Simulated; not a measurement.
Debugging a single point in a Gaussian basis of C2H9AsSi2, SMILES C=C[SiH2][AsH][SiH3] (the Python package of the program (0.2.0)).

Notebook, run cell by cell (the value of a cell's last expression is shown):

**Cell 1**
```python
import dft as az
import numpy as np
```

**Cell 2**
```python
geometry_ang = [
    ("C", [2.6488, 0.9888, 0.8135]),
    ("C", [2.1823, 0.1314, -0.0945]),
    ("Si", [0.4165, 0.1793, -0.6324]),
    ("As", [-0.9601, -0.1982, 1.1976]),
    ("Si", [-2.8243, -0.4758, -0.1561]),
    ("H", [2.0025, 1.7376, 1.2615]),
    ("H", [3.6899, 0.9447, 1.116]),
    ("H", [2.8449, -0.609, -0.5305]),
    ("H", [0.1881, -0.8628, -1.6443]),
    ("H", [0.1136, 1.4977, -1.2084]),
    ("H", [-0.648, -1.7302, 1.2019]),
    ("H", [-3.2063, 0.8222, -0.7317]),
    ("H", [-3.9364, -1.0057, 0.6466]),
    ("H", [-2.5115, -1.42, -1.2393]),
]
molecule = az.Crystal.molecule()
for symbol, xyz in geometry_ang:
    molecule = molecule.atom(symbol, xyz)

base = molecule.calculation()
base = base.basis(gaussian="def2-SVP")
base = base.functional("PBE0", dispersion="d4")
base = base.charge(1)
base = base.forces()
print(base.to_yaml())
rep = base.session().plan(threads=1).execute().report
```
Output:
```text
crystal:
  periodic: [false, false, false]
  atoms:
    - { symbol: C, position_ang: [2.6488, 0.9888, 0.8135] }
    - { symbol: C, position_ang: [2.1823, 0.1314, -0.0945] }
    - { symbol: Si, position_ang: [0.4165, 0.1793, -0.6324] }
    - { symbol: As, position_ang: [-0.9601, -0.1982, 1.1976] }
    - { symbol: Si, position_ang: [-2.8243, -0.4758, -0.1561] }
    - { symbol: H, position_ang: [2.0025, 1.7376, 1.2615] }
    - { symbol: H, position_ang: [3.6899, 0.9447, 1.116] }
    - { symbol: H, position_ang: [2.8449, -0.609, -0.5305] }
    - { symbol: H, position_ang: [0.1881, -0.8628, -1.6443] }
    - { symbol: H, position_ang: [0.1136, 1.4977, -1.2084] }
    - { symbol: H, position_ang: [-0.648, -1.7302, 1.2019] }
    - { symbol: H, position_ang: [-3.2063, 0.8222, -0.7317] }
    - { symbol: H, position_ang: [-3.9364, -1.0057, 0.6466] }
    - { symbol: H, position_ang: [-2.5115, -1.42, -1.2393] }
basis:
  gaussian:
    orbitals: def2-SVP
hamiltonian:
  xc: pbe0
  dispersion: d4
total_charge: 1.0
output:
  forces: true
```

**Cell 3**
```python
print("reference energy %16.6f eV" % rep["reference_energy_ev"])
print("total energy     %16.6f eV" % rep["free_energy_ev"])
print("occupied orbitals outside the frozen core (up, down):", rep["n_occupied"], " frozen:", rep["n_frozen"], " virtual:", rep["n_virtual"])
```
Output:
```text
reference energy    -78776.943027 eV
total energy        -78777.245928 eV
occupied orbitals outside the frozen core (up, down): [41, 40]  frozen: 0  virtual: [100, 101]
```

**Cell 4**
```python
field = rep["mean_field"]
print("<S^2> =", round(abs(field["state"]["spin_squared"]), 4), " all-electron relativity setting:", field["relativity"])
print("passes:", field["passes"])
if "symmetry" in field:
    print("occupied orbitals by irrep:", field["symmetry"]["occupied"])

symbols = [site.symbol for site in molecule.cartesian_sites]
print("forces (eV/A)")
for symbol, f in zip(symbols, rep["forces_ev_ang"]):
    print(f"  {symbol:2s} {f[0]:9.4f} {f[1]:9.4f} {f[2]:9.4f}")
```
Output:
```text
<S^2> = 0.75  all-electron relativity setting: none
passes: {'evaluations': 54, 'products': 94}
occupied orbitals by irrep: [{'A': 41}, {'A': 40}]
forces (eV/A)
  C     0.4407    0.2878    0.2836
  C    -0.7660   -0.4609   -0.4562
  Si    2.0330    0.7930   -1.0570
  As   -0.0477   -1.3633    0.1244
  Si   -1.5245    0.1409   -0.0902
  H    -0.0560    0.2870    0.3407
  H     0.3398    0.2388    0.2043
  H     0.2683   -0.3757   -0.0666
  H    -0.4404   -0.5087    0.0062
  H    -0.4437    0.4036    0.1439
  H    -0.1493    0.6730    0.5024
  H     0.1092    0.3932   -0.0432
  H    -0.1911   -0.1596    0.2933
  H     0.4278   -0.3492   -0.1856
```

**Cell 5**
```python
charges = rep["charge_distribution"]
print("dipole moment", round(4.803205 * float(np.linalg.norm(charges["dipole_moment_e_ang"])), 3), "D")
print("Mulliken:", [(s, round(q, 3)) for s, q in zip(symbols, charges["mulliken_charges_e"])])
```
Output:
```text
dipole moment 1.192 D
Mulliken: [('C', 0.027), ('C', -0.27), ('Si', 0.336), ('As', 0.04), ('Si', 0.227), ('H', 0.096), ('H', 0.122), ('H', 0.119), ('H', 0.04), ('H', 0.054), ('H', 0.115), ('H', 0.027), ('H', 0.038), ('H', 0.028)]
```

The session ran to its end, but the result can't be trusted. Why?

The fault: the net charge is wrong for this system. The correction:

```diff
--- before
+++ after
@@
 base = base.functional("PBE0", dispersion="d4")
-base = base.charge(1)
 base = base.forces()
```

Run as a notebook:

(earlier cells as before)

**Cell 2**
```python
geometry_ang = [
    ("C", [2.6488, 0.9888, 0.8135]),
    ("C", [2.1823, 0.1314, -0.0945]),
    ("Si", [0.4165, 0.1793, -0.6324]),
    ("As", [-0.9601, -0.1982, 1.1976]),
    ("Si", [-2.8243, -0.4758, -0.1561]),
    ("H", [2.0025, 1.7376, 1.2615]),
    ("H", [3.6899, 0.9447, 1.116]),
    ("H", [2.8449, -0.609, -0.5305]),
    ("H", [0.1881, -0.8628, -1.6443]),
    ("H", [0.1136, 1.4977, -1.2084]),
    ("H", [-0.648, -1.7302, 1.2019]),
    ("H", [-3.2063, 0.8222, -0.7317]),
    ("H", [-3.9364, -1.0057, 0.6466]),
    ("H", [-2.5115, -1.42, -1.2393]),
]
molecule = az.Crystal.molecule()
for symbol, xyz in geometry_ang:
    molecule = molecule.atom(symbol, xyz)

base = molecule.calculation()
base = base.basis(gaussian="def2-SVP")
base = base.functional("PBE0", dispersion="d4")
base = base.forces()
print(base.to_yaml())
rep = base.session().plan(threads=1).execute().report
```
Output:
```text
crystal:
  periodic: [false, false, false]
  atoms:
    - { symbol: C, position_ang: [2.6488, 0.9888, 0.8135] }
    - { symbol: C, position_ang: [2.1823, 0.1314, -0.0945] }
    - { symbol: Si, position_ang: [0.4165, 0.1793, -0.6324] }
    - { symbol: As, position_ang: [-0.9601, -0.1982, 1.1976] }
    - { symbol: Si, position_ang: [-2.8243, -0.4758, -0.1561] }
    - { symbol: H, position_ang: [2.0025, 1.7376, 1.2615] }
    - { symbol: H, position_ang: [3.6899, 0.9447, 1.116] }
    - { symbol: H, position_ang: [2.8449, -0.609, -0.5305] }
    - { symbol: H, position_ang: [0.1881, -0.8628, -1.6443] }
    - { symbol: H, position_ang: [0.1136, 1.4977, -1.2084] }
    - { symbol: H, position_ang: [-0.648, -1.7302, 1.2019] }
    - { symbol: H, position_ang: [-3.2063, 0.8222, -0.7317] }
    - { symbol: H, position_ang: [-3.9364, -1.0057, 0.6466] }
    - { symbol: H, position_ang: [-2.5115, -1.42, -1.2393] }
basis:
  gaussian:
    orbitals: def2-SVP
hamiltonian:
  xc: pbe0
  dispersion: d4
output:
  forces: true
```

**Cell 3**
```python
print("reference energy %16.6f eV" % rep["reference_energy_ev"])
print("total energy     %16.6f eV" % rep["free_energy_ev"])
print("occupied orbitals outside the frozen core (up, down):", rep["n_occupied"], " frozen:", rep["n_frozen"], " virtual:", rep["n_virtual"])
```
Output:
```text
reference energy    -78786.022292 eV
total energy        -78786.360327 eV
occupied orbitals outside the frozen core (up, down): [41, 41]  frozen: 0  virtual: [100, 100]
```

**Cell 4**
```python
field = rep["mean_field"]
print("<S^2> =", round(abs(field["state"]["spin_squared"]), 4), " all-electron relativity setting:", field["relativity"])
print("passes:", field["passes"])
if "symmetry" in field:
    print("occupied orbitals by irrep:", field["symmetry"]["occupied"])

symbols = [site.symbol for site in molecule.cartesian_sites]
print("forces (eV/A)")
for symbol, f in zip(symbols, rep["forces_ev_ang"]):
    print(f"  {symbol:2s} {f[0]:9.4f} {f[1]:9.4f} {f[2]:9.4f}")
```
Output:
```text
<S^2> = 0.0  all-electron relativity setting: none
passes: {'evaluations': 15, 'products': 12}
occupied orbitals by irrep: [{'A': 41}, {'A': 41}]
forces (eV/A)
  C     0.1725   -0.3228   -0.2381
  C    -0.1021    0.1733    0.1200
  Si    0.1627   -0.2358   -0.1895
  As    0.1655   -0.4309    0.8357
  Si   -0.0195   -0.1697    0.0098
  H    -0.0747    0.2936    0.2593
  H     0.3242    0.1921    0.2659
  H     0.3322   -0.2754   -0.1033
  H    -0.0827   -0.2666   -0.4285
  H    -0.2426    0.4317   -0.1618
  H    -0.1136    0.6220   -0.0240
  H    -0.1134    0.4099   -0.1605
  H    -0.3779   -0.1407    0.2218
  H    -0.0307   -0.2807   -0.4069
```

**Cell 5**
```python
charges = rep["charge_distribution"]
print("dipole moment", round(4.803205 * float(np.linalg.norm(charges["dipole_moment_e_ang"])), 3), "D")
print("Mulliken:", [(s, round(q, 3)) for s, q in zip(symbols, charges["mulliken_charges_e"])])
```
Output:
```text
dipole moment 0.84 D
Mulliken: [('C', -0.036), ('C', -0.278), ('Si', 0.328), ('As', -0.216), ('Si', 0.229), ('H', 0.062), ('H', 0.059), ('H', 0.061), ('H', -0.055), ('H', -0.037), ('H', 0.017), ('H', -0.044), ('H', -0.042), ('H', -0.047)]
```

Reading the output:
- Total energies depend on the basis set; only differences at equal settings carry meaning.
- The geometry is a force-field or estimated start, not a minimum of this method, and the basis set is short of its limit.
- Total less reference energy is the dispersion correction.
- Run time: 8.8 s on 1 thread of Arm Neoverse V2, on a shared host, peak memory 0.43 GiB.

(Lines on the test bed's own set-up are left out of the output.)
